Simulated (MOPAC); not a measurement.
# GeSiH4ClF (SMILES F[SiH2][GeH2][Cl]), step by step

Wanted: a geometry optimisation (singlet GeSiH4ClF, MNDO), then a single-point energy (doublet Cl, MNDO), then a single-point energy (doublet F, MNDO), then the energy (triplet Ge, MNDO), then a single-point energy (doublet H, MNDO), then the energy (triplet Si, MNDO) of ClFGeH4Si and its partners. 

Program for the calculation: MOPAC 23.2.5.

## Step 1: Starting point

GeSiH4ClF has 8 atoms, charge 0, and is taken as a singlet. SMILES: `F[SiH2][GeH2][Cl]`. Geometry: a GFN2-xTB relaxation, a rough one for these elements and not checked as a minimum. This is one conformer, not always the lowest. The run starts from this shape.

Bond lengths: F1–Si2 1.607 Å, Si2–Ge3 2.350 Å, Ge3–Cl4 2.111 Å, Si2–H5 1.456 Å, Si2–H6 1.455 Å, Ge3–H7 1.523 Å, Ge3–H8 1.522 Å. Some angles: F1–Si2–Ge3 108.0°, Si2–Ge3–Cl4 114.6°, F1–Si2–H5 104.5°, F1–Si2–H6 103.8°, Ge3–Si2–H5 114.1°, Ge3–Si2–H6 112.5°, Si2–Ge3–H7 113.0°, Si2–Ge3–H8 116.1°, Cl4–Ge3–H7 104.6°, Cl4–Ge3–H8 104.7°.

## Step 2: A geometry optimisation at MNDO (run 1)

File input.mop:

```
MNDO CYCLES=200 GNORM=0.1 DISP THREADS=1 AUX(PRECISION=6)


F     -1.833380 +1     1.328290 +1     0.060050 +1
Si    -0.230750 +1     1.214950 +1     0.092700 +1
Ge     0.338850 +1    -1.064290 +1     0.023740 +1
Cl    -0.268020 +1    -2.067930 +1    -1.730980 +1
H      0.211710 +1     1.974090 +1    -1.068230 +1
H      0.134600 +1     1.841150 +1     1.354020 +1
H      1.840130 +1    -1.305200 +1     0.105030 +1
H     -0.193140 +1    -1.921050 +1     1.163680 +1
```

Launch:

```sh
$ mopac input.mop
```

input.out:

```text
MOPAC v23.2.5
MNDO CALCULATION RESULTS
[...]
 *  GNORM      - EXIT WHEN GRADIENT NORM DROPS BELOW 0.100
[...]
           Empirical Formula: H4 F Si Ge Cl  =     8 atoms
      MOLECULAR POINT GROUP   :   C1
[...]
 CYCLE:     1 TIME:   0.004 TIME LEFT:  2.00D  GRAD.:   107.132 HEAT: -94.10778
[...]
 CYCLE:    62 TIME:   0.004 TIME LEFT:  2.00D  GRAD.:     0.054 HEAT: -103.0046
[...]
     SCF FIELD WAS ACHIEVED
[...]
                              SUM =       -103.00457 KCAL/MOL = FINAL HEAT OF FORMATION
          TOTAL ENERGY            =      -1060.67664 EV
          ELECTRONIC ENERGY       =      -2340.81480 EV
          CORE-CORE REPULSION     =       1280.13816 EV
          COSMO AREA              =        141.74 SQUARE ANGSTROMS
          COSMO VOLUME            =        136.72 CUBIC ANGSTROMS
          GRADIENT NORM           =          0.05447          =       0.01926 PER ATOM
          IONIZATION POTENTIAL    =         10.209755 EV
          HOMO LUMO ENERGIES (EV) =        -10.210 -0.832
          NO. OF FILLED LEVELS    =         13
          MOLECULAR WEIGHT        =        159.1585         POINT GROUP:  C1
[...]
              NET ATOMIC CHARGES AND DIPOLE CONTRIBUTIONS
  ATOM NO.   TYPE          CHARGE      No. of ELECS.   s-Pop       p-Pop
    1          F          -0.490929        7.4909     1.86906     5.62187
    2         Si           1.250258        2.7497     1.06568     1.68406
    3         Ge           1.169704        2.8303     0.99702     1.83328
    4         Cl          -0.525640        7.5256     1.98738     5.53826
    5          H          -0.345917        1.3459     1.34592
    6          H          -0.361614        1.3616     1.36161
    7          H          -0.348088        1.3481     1.34809
    8          H          -0.347775        1.3478     1.34778
 DIPOLE           X         Y         Z       TOTAL
 POINT-CHG.     1.846     1.846     2.705     3.759
 HYBRID        -0.044    -0.310    -0.071     0.321
 SUM            1.801     1.537     2.634     3.542
[...]
 * JOB ENDED NORMALLY *
[...]
```

Wall time 0.14 s (1 thread of Arm Neoverse N1, shared host).

The path in brief:

| step | energy from the first frame kept (eV) | largest force (eV/Å) |
| --- | --- | --- |
| 0 | 0.0000 | 3.0617 |
| 3 | -0.3028 | 1.2042 |
| 6 | -0.3627 | 0.1948 |
| 9 | -0.3793 | 0.1139 |
| 12 | -0.3838 | 0.0347 |
| 15 | -0.3845 | 0.0614 |
| 18 | -0.3853 | 0.0256 |
| 21 | -0.3854 | 0.0104 |
| 24 | -0.3854 | 0.0042 |
| 27 | -0.3854 | 0.0057 |
| 30 | -0.3855 | 0.0126 |
| 33 | -0.3855 | 0.0280 |
| 36 | -0.3856 | 0.0062 |
| 39 | -0.3857 | 0.0206 |
| 42 | -0.3857 | 0.0096 |
| 45 | -0.3857 | 0.0100 |
| 48 | -0.3858 | 0.0159 |
| 51 | -0.3858 | 0.0284 |
| 54 | -0.3855 | 0.0484 |
| 57 | -0.3858 | 0.0116 |
| 60 | -0.3858 | 0.0416 |
| 61 | -0.3858 | 0.0014 |

After the run. Bond lengths: F1–Si2 1.593 Å, Si2–Ge3 2.401 Å, Ge3–Cl4 2.236 Å, Si2–H5 1.379 Å, Si2–H6 1.382 Å, Ge3–H7 1.477 Å, Ge3–H8 1.477 Å. Some angles: F1–Si2–Ge3 117.3°, Si2–Ge3–Cl4 108.9°, F1–Si2–H5 107.4°, F1–Si2–H6 106.8°, Ge3–Si2–H5 109.6°, Ge3–Si2–H6 106.5°, Si2–Ge3–H7 112.0°, Si2–Ge3–H8 114.2°, Cl4–Ge3–H7 105.8°, Cl4–Ge3–H8 105.9°.

## Step 3: The Cl atom: the energy at MNDO (run 2)

File cl.mop:

```
1SCF UHF DOUBLET DISP MNDO AUX(PRECISION=9) THREADS=1
Cl energy

Cl     0.000000 1     0.000000 1     0.000000 1
```

Run the same way, it converges to -12.97684 Eh (log not shown).

## Step 4: The F atom: a single-point energy at MNDO (run 3)

File calc.mop:

```
MNDO 1SCF DISP UHF DOUBLET AUX(PRECISION=6) T=10M THREADS=1
MNDO energy

F 0.000000 1 0.000000 1 0.000000 1
```

Run the same way, it converges to -17.51781 Eh (log not shown).

## Step 5: The Ge atom: a single-point energy at MNDO (run 4)

File ge.mop:

```
MNDO UHF DISP 1SCF TRIPLET AUX(PRECISION=6) T=10M THREADS=1
Ge energy

Ge     0.000000 1     0.000000 1     0.000000 1
```

Run the same way, it converges to -2.80210 Eh (log not shown).

## Step 6: The H atom: a single-point energy at MNDO (run 5)

File calc.mop:

```
MNDO DISP UHF 1SCF AUX(PRECISION=9) THREADS=1
job H

H      0.000000 1     0.000000 1     0.000000 1
```

Launch:

```sh
$ mopac calc.mop
```

calc.out:

```text
MOPAC v23.2.5
MNDO CALCULATION RESULTS
[...]
           Empirical Formula: H  =     1 atoms
      MOLECULAR POINT GROUP   :   R3
[...]
     SCF FIELD WAS ACHIEVED
[...]
                              SUM =         52.10200 KCAL/MOL = FINAL HEAT OF FORMATION
          TOTAL ENERGY            =        -11.90628 EV
          ELECTRONIC ENERGY       =        -11.90628 EV
          CORE-CORE REPULSION     =          0.00000 EV
          COSMO AREA              =         21.24 SQUARE ANGSTROMS
          COSMO VOLUME            =          9.20 CUBIC ANGSTROMS
          IONIZATION POTENTIAL    =         11.906276 EV
          ALPHA SOMO LUMO (EV)    =        -11.906
          NO. OF ALPHA ELECTRONS  =          1
          NO. OF BETA  ELECTRONS  =          0
          MOLECULAR WEIGHT        =          1.0079         POINT GROUP:  R3
          SCF CALCULATIONS        =          1
[...]
                             CARTESIAN COORDINATES
   1    H        0.000000000     0.000000000     0.000000000
           Empirical Formula: H  =     1 atoms
      MOLECULAR POINT GROUP   :   R3
          ALPHA EIGENVALUES
 -11.90628
[...]
              NET ATOMIC CHARGES AND DIPOLE CONTRIBUTIONS
  ATOM NO.   TYPE          CHARGE      No. of ELECS.   s-Pop
    1          H           0.000000        1.0000     1.00000
 DIPOLE           X         Y         Z       TOTAL
 POINT-CHG.     0.000     0.000     0.000     0.000
 HYBRID         0.000     0.000     0.000     0.000
 SUM            0.000     0.000     0.000     0.000
[...]
                    (S**2)  =    0.750000
[...]
 * JOB ENDED NORMALLY *
[...]
```

Run time: 0.04 s. Hardware: 1 thread of Arm Neoverse N1, shared host.

## Step 7: The Si atom: the energy at MNDO (run 6)

File mol.mop:

```
MNDO UHF 1SCF DISP TRIPLET AUX(PRECISION=6) T=10M THREADS=1
Si, MNDO

Si 0.000000 1 0.000000 1 0.000000 1
```

Run the same way, it converges to -3.04429 Eh (log not shown).

## Step 8: Results

| quantity | value |
| --- | --- |
| run 1, MNDO: total energy at the end | -38.97915 Eh |
| run 1, MNDO: dipole moment | 3.54 D |
| run 1, MNDO: HOMO energy | -10.21 eV |
| run 1, MNDO: LUMO energy | -0.83 eV |
| run 1, MNDO: HOMO–LUMO gap | 9.38 eV |
| run 1, MNDO: heat of formation | -103.0 kcal/mol |
| Cl atom: total energy | -12.97684 Eh |
| Cl atom: dipole moment | 0.00 D |
| Cl atom: HOMO energy (α spin) | -13.60 eV |
| Cl atom: heat of formation | 29.0 kcal/mol |
| Cl atom: ⟨S²⟩ | 0.750 |
| F atom: total energy | -17.51781 Eh |
| F atom: dipole moment | 0.00 D |
| F atom: HOMO energy (α spin) | -16.47 eV |
| F atom: heat of formation | 18.9 kcal/mol |
| F atom: ⟨S²⟩ | 0.750 |
| Ge atom: total energy | -2.80210 Eh |
| Ge atom: dipole moment | 0.00 D |
| Ge atom: HOMO energy (α spin) | -6.03 eV |
| Ge atom: LUMO energy (α spin) | 0.07 eV |
| Ge atom: heat of formation | 89.5 kcal/mol |
| Ge atom: ⟨S²⟩ | 2.000 |
| H atom: total energy | -0.43755 Eh |
| H atom: HOMO energy (α spin) | -11.91 eV |
| H atom: heat of formation | 52.1 kcal/mol |
| H atom: ⟨S²⟩ | 0.750 |

In words: The optimisation (run 1, MNDO) took 61 steps and changed the energy by -0.386 eV.
